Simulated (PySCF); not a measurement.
# From one method to the next for Ar

Aim: see what other levels and later steps give for Ar.

Program: PySCF 2.14.0. Level of theory: method and basis as typed in the scripts. These are calculated values, not measurements.

1 further run of the same task is left out (it didn't finish).

**1. The atom**

Ar: 1 atom, charge 0, spin multiplicity 1.

**2. Base script**

Input file input.py:

```python
from pyscf import gto, scf, mp

mol = gto.M(
    atom='Ar 0 0 0',
    basis='def2-tzvp',
    charge=0,
    spin=0,
    symmetry=True,
    verbose=4,
)
mf = scf.RHF(mol)
mf = mf.density_fit(auxbasis='def2-universal-jkfit')
mf.kernel()
mp.MP2(mf).kernel()
mf.dip_moment()
print('orbital energies (hartree):', mf.mo_energy[..., max(0, mol.nelec[1]-3):mol.nelec[0]+3].round(4))
```

On the command line:

```bash
$ OMP_NUM_THREADS=1 python input.py
```

Its log is not repeated here.

It gives: E(SCF) = -526.802765 Eh, 5 cycles, E(MP2) − E(SCF) = -0.30227 Eh.

**3. SCF alone**

Edit 1 changes step after the SCF: mp2 → none.

Changes to input.py since step 2:

```diff
@@ -1,2 +1,2 @@
-from pyscf import gto, scf, mp
+from pyscf import gto, scf
 
@@ -13,3 +13,2 @@
 mf.kernel()
-mp.MP2(mf).kernel()
 mf.dip_moment()
```

On the command line:

```bash
$ OMP_NUM_THREADS=1 python input.py
```

What it wrote:

```text
PySCF version 2.14.0

[INPUT] verbose = 4
[INPUT] num. atoms = 1
[INPUT] num. electrons = 18
[INPUT] charge = 0
[INPUT] spin (= nelec alpha-beta = 2S) = 0
[INPUT] symmetry True subgroup None
[INPUT] Mole.unit = angstrom
[INPUT] Symbol           X                Y                Z      unit          X                Y                Z       unit  Magmom
[INPUT]  1 Ar     0.000000000000   0.000000000000   0.000000000000 AA    0.000000000000   0.000000000000   0.000000000000 Bohr   0.0

nuclear repulsion = 0
point group symmetry = SO3
symmetry origin: [0. 0. 0.]
symmetry axis x: [1. 0. 0.]
symmetry axis y: [0. 1. 0.]
symmetry axis z: [0. 0. 1.]
num. orbitals of irrep s+0 = 5
num. orbitals of irrep p-1 = 5
num. orbitals of irrep p+0 = 5
num. orbitals of irrep p+1 = 5
num. orbitals of irrep d-2 = 2
num. orbitals of irrep d-1 = 2
num. orbitals of irrep d+0 = 2
num. orbitals of irrep d+1 = 2
num. orbitals of irrep d+2 = 2
num. orbitals of irrep f-3 = 1
num. orbitals of irrep f-2 = 1
num. orbitals of irrep f-1 = 1
num. orbitals of irrep f+0 = 1
num. orbitals of irrep f+1 = 1
num. orbitals of irrep f+2 = 1
num. orbitals of irrep f+3 = 1
number of shells = 13
number of NR pGTOs = 63
number of NR cGTOs = 37
basis = def2-tzvp
ecp = {}

******** <class 'pyscf.df.df_jk.DFSymAdaptedRHF'> ********
method = DFSymAdaptedRHF
initial guess = minao
damping factor = 0
level_shift factor = 0
DIIS = <class 'pyscf.scf.diis.CDIIS'>
diis_start_cycle = 1
diis_space = 8
diis_damp = 0
SCF conv_tol = 1e-09
SCF conv_tol_grad = None
SCF max_cycles = 50
direct_scf = False
Freeze 0 electrons in irreps []
    18 free electrons in irreps s+0 p-1 p+0 p+1 d-2 d-1 d+0 d+1 d+2 f-3 f-2 f-1 f+0 f+1 f+2 f+3
Set gradient conv threshold to 3.16228e-05
Initial guess from minao.
******** <class 'pyscf.df.df.DF'> ********
auxbasis = def2-universal-jkfit
init E= -526.775584707974
HOMO (p+0) = -0.557834206211517  LUMO (p+0) = 0.576995134079999  gap/eV = 30.88028
cycle= 1 E= -526.80212199032  delta_E= -0.0265  |g|= 0.095  |ddm|= 0.241
HOMO (p+1) = -0.597987338251405  LUMO (p+0) = 0.562816888515338  gap/eV = 31.58709
cycle= 2 E= -526.80271202438  delta_E= -0.00059  |g|= 0.0278  |ddm|= 0.0521
HOMO (p+1) = -0.589815122868078  LUMO (p-1) = 0.56572829424157  gap/eV = 31.44394
cycle= 3 E= -526.802764684074  delta_E= -5.27e-05  |g|= 0.000452  |ddm|= 0.0136
HOMO (p-1) = -0.589934413221327  LUMO (p-1) = 0.565684890860759  gap/eV = 31.44600
cycle= 4 E= -526.802764710638  delta_E= -2.66e-08  |g|= 3.7e-05  |ddm|= 0.000592
HOMO (p+0) = -0.589932556985316  LUMO (p+0) = 0.565685779903079  gap/eV = 31.44598
cycle= 5 E= -526.802764711012  delta_E= -3.74e-10  |g|= 3.04e-06  |ddm|= 8.55e-05
HOMO (p+0) = -0.589933770290241  LUMO (p-1) = 0.565685534109825  gap/eV = 31.44600
Extra cycle  E= -526.802764711014  delta_E= -1.93e-12  |g|= 9.58e-07  |ddm|= 4.66e-06
converged SCF energy = -526.802764711014
Dipole moment(X, Y, Z, Debye):  0.00000,  0.00000,  0.00000
orbital energies (hartree): [-0.5899 -0.5899 -0.5899  0.5657  0.5657  0.5657]
```

Wall time 0.67 s (1 thread of Arm Neoverse V1, shared host).

Outcome: E(SCF) = -526.802765 Eh (no change), 5 cycles.

**4. CCSD(T)**

Edit 2 changes step after the SCF: mp2 → ccsd(t).

Changes to input.py since step 2:

```diff
@@ -1,2 +1,2 @@
-from pyscf import gto, scf, mp
+from pyscf import gto, scf, cc
 
@@ -13,3 +13,5 @@
 mf.kernel()
-mp.MP2(mf).kernel()
+mycc = cc.CCSD(mf)
+mycc.kernel()
+mycc.ccsd_t()
 mf.dip_moment()
```

On the command line:

```bash
$ OMP_NUM_THREADS=1 python input.py
```

What it wrote:

```text
[... 59 set-up lines left out, the same as in an earlier log ...]
init E= -526.775584707974
HOMO (p+0) = -0.557834206211517  LUMO (p+0) = 0.576995134079999  gap/eV = 30.88028
cycle= 1 E= -526.80212199032  delta_E= -0.0265  |g|= 0.095  |ddm|= 0.241
HOMO (p+1) = -0.597987338251405  LUMO (p+0) = 0.562816888515338  gap/eV = 31.58709
cycle= 2 E= -526.80271202438  delta_E= -0.00059  |g|= 0.0278  |ddm|= 0.0521
HOMO (p+1) = -0.589815122868078  LUMO (p-1) = 0.56572829424157  gap/eV = 31.44394
cycle= 3 E= -526.802764684074  delta_E= -5.27e-05  |g|= 0.000452  |ddm|= 0.0136
HOMO (p-1) = -0.589934413221327  LUMO (p-1) = 0.565684890860759  gap/eV = 31.44600
cycle= 4 E= -526.802764710638  delta_E= -2.66e-08  |g|= 3.7e-05  |ddm|= 0.000592
HOMO (p+0) = -0.589932556985316  LUMO (p+0) = 0.565685779903079  gap/eV = 31.44598
cycle= 5 E= -526.802764711012  delta_E= -3.74e-10  |g|= 3.04e-06  |ddm|= 8.55e-05
HOMO (p+0) = -0.589933770290241  LUMO (p-1) = 0.565685534109825  gap/eV = 31.44600
Extra cycle  E= -526.802764711014  delta_E= -1.93e-12  |g|= 9.58e-07  |ddm|= 4.66e-06
converged SCF energy = -526.802764711014

******** <class 'pyscf.cc.dfccsd.RCCSD'> ********
CC2 = 0
CCSD nocc = 9, nmo = 37
max_cycle = 50
direct = 0
conv_tol = 1e-07
conv_tol_normt = 1e-05
diis_space = 6
diis_start_cycle = 0
diis_start_energy_diff = 1e+09
Init t2, MP2 energy = -527.105036569738  E_corr(MP2) -0.302271858724268
Init E_corr(RCCSD) = -0.302271858724395
cycle = 1  E_corr(RCCSD) = -0.3147133966199  dE = -0.0124415379  norm(t1,t2) = 0.0216104
cycle = 2  E_corr(RCCSD) = -0.318065824593748  dE = -0.00335242797  norm(t1,t2) = 0.005838
cycle = 3  E_corr(RCCSD) = -0.318912248788457  dE = -0.000846424195  norm(t1,t2) = 0.0017252
cycle = 4  E_corr(RCCSD) = -0.31890713157929  dE = 5.11720917e-06  norm(t1,t2) = 0.000169829
cycle = 5  E_corr(RCCSD) = -0.318896779046714  dE = 1.03525326e-05  norm(t1,t2) = 1.87918e-05
cycle = 6  E_corr(RCCSD) = -0.318897851444202  dE = -1.07239749e-06  norm(t1,t2) = 4.09884e-06
cycle = 7  E_corr(RCCSD) = -0.318897849050463  dE = 2.39373876e-09  norm(t1,t2) = 6.96616e-07
RCCSD converged
E(RCCSD) = -527.1216625600644  E_corr = -0.3188978490504628
RCCSD(T) correction = -0.0076678350954491
Dipole moment(X, Y, Z, Debye):  0.00000,  0.00000,  0.00000
orbital energies (hartree): [-0.5899 -0.5899 -0.5899  0.5657  0.5657  0.5657]
```

It took 1.8 s on 1 thread of Arm Neoverse V1, shared host.

Result: E(SCF) = -526.802765 Eh (no change), 5 cycles, E(CCSD) − E(SCF) = -0.31890 Eh, (T) = -0.00767 Eh.

**5. Population analysis**

Edit 3 changes step after the SCF: mp2 → analyze.

Changes to input.py since step 2:

```diff
@@ -1,2 +1,2 @@
-from pyscf import gto, scf, mp
+from pyscf import gto, scf
 
@@ -13,4 +13,3 @@
 mf.kernel()
-mp.MP2(mf).kernel()
-mf.dip_moment()
+mf.analyze()
 print('orbital energies (hartree):', mf.mo_energy[..., max(0, mol.nelec[1]-3):mol.nelec[0]+3].round(4))
```

On the command line:

```bash
$ OMP_NUM_THREADS=1 python input.py
```

What it wrote:

```text
[... 59 set-up lines left out, the same as in an earlier log ...]
init E= -526.775584707974
HOMO (p+0) = -0.557834206211517  LUMO (p+0) = 0.576995134079999  gap/eV = 30.88028
cycle= 1 E= -526.80212199032  delta_E= -0.0265  |g|= 0.095  |ddm|= 0.241
HOMO (p+1) = -0.597987338251405  LUMO (p+0) = 0.562816888515338  gap/eV = 31.58709
cycle= 2 E= -526.80271202438  delta_E= -0.00059  |g|= 0.0278  |ddm|= 0.0521
HOMO (p+1) = -0.589815122868078  LUMO (p-1) = 0.56572829424157  gap/eV = 31.44394
cycle= 3 E= -526.802764684074  delta_E= -5.27e-05  |g|= 0.000452  |ddm|= 0.0136
HOMO (p-1) = -0.589934413221327  LUMO (p-1) = 0.565684890860759  gap/eV = 31.44600
cycle= 4 E= -526.802764710638  delta_E= -2.66e-08  |g|= 3.7e-05  |ddm|= 0.000592
HOMO (p+0) = -0.589932556985316  LUMO (p+0) = 0.565685779903079  gap/eV = 31.44598
cycle= 5 E= -526.802764711012  delta_E= -3.74e-10  |g|= 3.04e-06  |ddm|= 8.55e-05
HOMO (p+0) = -0.589933770290241  LUMO (p-1) = 0.565685534109825  gap/eV = 31.44600
Extra cycle  E= -526.802764711014  delta_E= -1.93e-12  |g|= 9.58e-07  |ddm|= 4.66e-06
converged SCF energy = -526.802764711014
**** SCF Summaries ****
Total Energy =                        -526.802764711013879
Nuclear Repulsion Energy =               0.000000000000000
One-electron Energy =                 -728.226421831006064
Two-electron Energy =                  201.423657119992157
Two-electron Coulomb Energy =          231.609969771907515
DFT Exchange-Correlation Energy =      -30.186312651915358
HOMO-LUMO gap [eV] =                    31.446002984194074
Wave-function symmetry id = 0
occupancy for each irrep:    s+0  p-1  p+0  p+1  d-2  d-1  d+0  d+1  d+2  f-3  f-2  f-1  f+0  f+1  f+2  f+3
                               3    2    2    2    0    0    0    0    0    0    0    0    0    0    0    0
**** MO energy ****
MO #1 (s+0 #1), energy= -118.607467357038 occ= 2
MO #2 (s+0 #2), energy= -12.3220020784945 occ= 2
MO #3 (p-1 #1), energy= -9.57124016444033 occ= 2
MO #4 (p+0 #1), energy= -9.5712401644403 occ= 2
MO #5 (p+1 #1), energy= -9.57124016444032 occ= 2
MO #6 (s+0 #3), energy= -1.27657081968126 occ= 2
MO #7 (p-1 #2), energy= -0.589933770290241 occ= 2
MO #8 (p+0 #2), energy= -0.589933770290241 occ= 2
MO #9 (p+1 #2), energy= -0.589933770290243 occ= 2
MO #10 (p-1 #3), energy= 0.565685534109825 occ= 0
MO #11 (p+0 #3), energy= 0.56568553410983 occ= 0
MO #12 (p+1 #3), energy= 0.565685534109829 occ= 0
MO #13 (d-2 #1), energy= 0.70053932798826 occ= 0
MO #14 (d-1 #1), energy= 0.700539327988264 occ= 0
MO #15 (d+0 #1), energy= 0.700539327988267 occ= 0
MO #16 (d+1 #1), energy= 0.700539327988264 occ= 0
MO #17 (d+2 #1), energy= 0.700539327988265 occ= 0
MO #18 (s+0 #4), energy= 0.837647978421575 occ= 0
MO #19 (d-2 #2), energy= 2.38386715634312 occ= 0
MO #20 (d-1 #2), energy= 2.38386715634312 occ= 0
MO #21 (d+0 #2), energy= 2.38386715634312 occ= 0
MO #22 (d+1 #2), energy= 2.38386715634312 occ= 0
MO #23 (d+2 #2), energy= 2.38386715634312 occ= 0
MO #24 (f-3 #1), energy= 2.92573693199677 occ= 0
MO #25 (f-2 #1), energy= 2.92573693199676 occ= 0
MO #26 (f-1 #1), energy= 2.92573693199677 occ= 0
MO #27 (f+0 #1), energy= 2.92573693199677 occ= 0
MO #28 (f+1 #1), energy= 2.92573693199677 occ= 0
MO #29 (f+2 #1), energy= 2.92573693199676 occ= 0
MO #30 (f+3 #1), energy= 2.92573693199677 occ= 0
MO #31 (p-1 #4), energy= 2.97187404294228 occ= 0
MO #32 (p+0 #4), energy= 2.97187404294227 occ= 0
MO #33 (p+1 #4), energy= 2.97187404294226 occ= 0
MO #34 (p-1 #5), energy= 13.5464010238334 occ= 0
MO #35 (p+0 #5), energy= 13.5464010238334 occ= 0
MO #36 (p+1 #5), energy= 13.5464010238334 occ= 0
MO #37 (s+0 #5), energy= 32.2531309695926 occ= 0
 ** Mulliken pop on meta-lowdin orthogonal AOs  **
 ** Mulliken pop  **
pop of  0 Ar 1s           2.00000
pop of  0 Ar 2s           1.99995
pop of  0 Ar 3s           1.99936
pop of  0 Ar 4s           0.00066
pop of  0 Ar 5s           0.00003
pop of  0 Ar 2px          1.99999
pop of  0 Ar 2py          1.99999
pop of  0 Ar 2pz          1.99999
pop of  0 Ar 3px          1.99890
pop of  0 Ar 3py          1.99890
pop of  0 Ar 3pz          1.99890
pop of  0 Ar 4px          0.00105
pop of  0 Ar 4py          0.00105
pop of  0 Ar 4pz          0.00105
pop of  0 Ar 5px          0.00005
pop of  0 Ar 5py          0.00005
pop of  0 Ar 5pz          0.00005
pop of  0 Ar 6px          0.00001
pop of  0 Ar 6py          0.00001
pop of  0 Ar 6pz          0.00001
pop of  0 Ar 3dxy         0.00000
pop of  0 Ar 3dyz         0.00000
pop of  0 Ar 3dz^2        0.00000
pop of  0 Ar 3dxz         0.00000
pop of  0 Ar 3dx2-y2      0.00000
pop of  0 Ar 4dxy         0.00000
pop of  0 Ar 4dyz         0.00000
pop of  0 Ar 4dz^2        0.00000
pop of  0 Ar 4dxz         0.00000
pop of  0 Ar 4dx2-y2      0.00000
pop of  0 Ar 4f-3         0.00000
pop of  0 Ar 4f-2         0.00000
pop of  0 Ar 4f-1         0.00000
pop of  0 Ar 4f+0         0.00000
pop of  0 Ar 4f+1         0.00000
pop of  0 Ar 4f+2         0.00000
pop of  0 Ar 4f+3         0.00000
 ** Mulliken atomic charges  **
charge of    0Ar =     -0.00000
Dipole moment(X, Y, Z, Debye):  0.00000,  0.00000,  0.00000
orbital energies (hartree): [-0.5899 -0.5899 -0.5899  0.5657  0.5657  0.5657]
```

Run time: 0.97 s. Hardware: 1 thread of Arm Neoverse V1, shared host.

Result: E(SCF) = -526.802765 Eh (no change), 5 cycles.

**6. Comparison**

| run | E(SCF) (hartree) | from base (eV) | cycles | gap (eV) | after the SCF |
| --- | --- | --- | --- | --- | --- |
| base | -526.802765 | 0 | 5 | 31.45 | MP2 correlation -8.225 eV |
| SCF alone | -526.802765 | 0.0000 | 5 | 31.45 | n/a |
| CCSD(T) | -526.802765 | 0.0000 | 5 | 31.45 | CCSD(T) correlation -8.886 eV |
| population analysis | -526.802765 | 0.0000 | 5 | 31.45 | n/a |

Wall time on 1 thread of Arm Neoverse V1, shared host, start-up included: base 0.77 s; SCF alone 0.67 s; CCSD(T) 1.8 s; population analysis 0.97 s.

In words: On the same reference and core, CCSD(T) gains 8.89 eV in 1.8 s; MP2 reaches 93 % of that in 0.77 s.
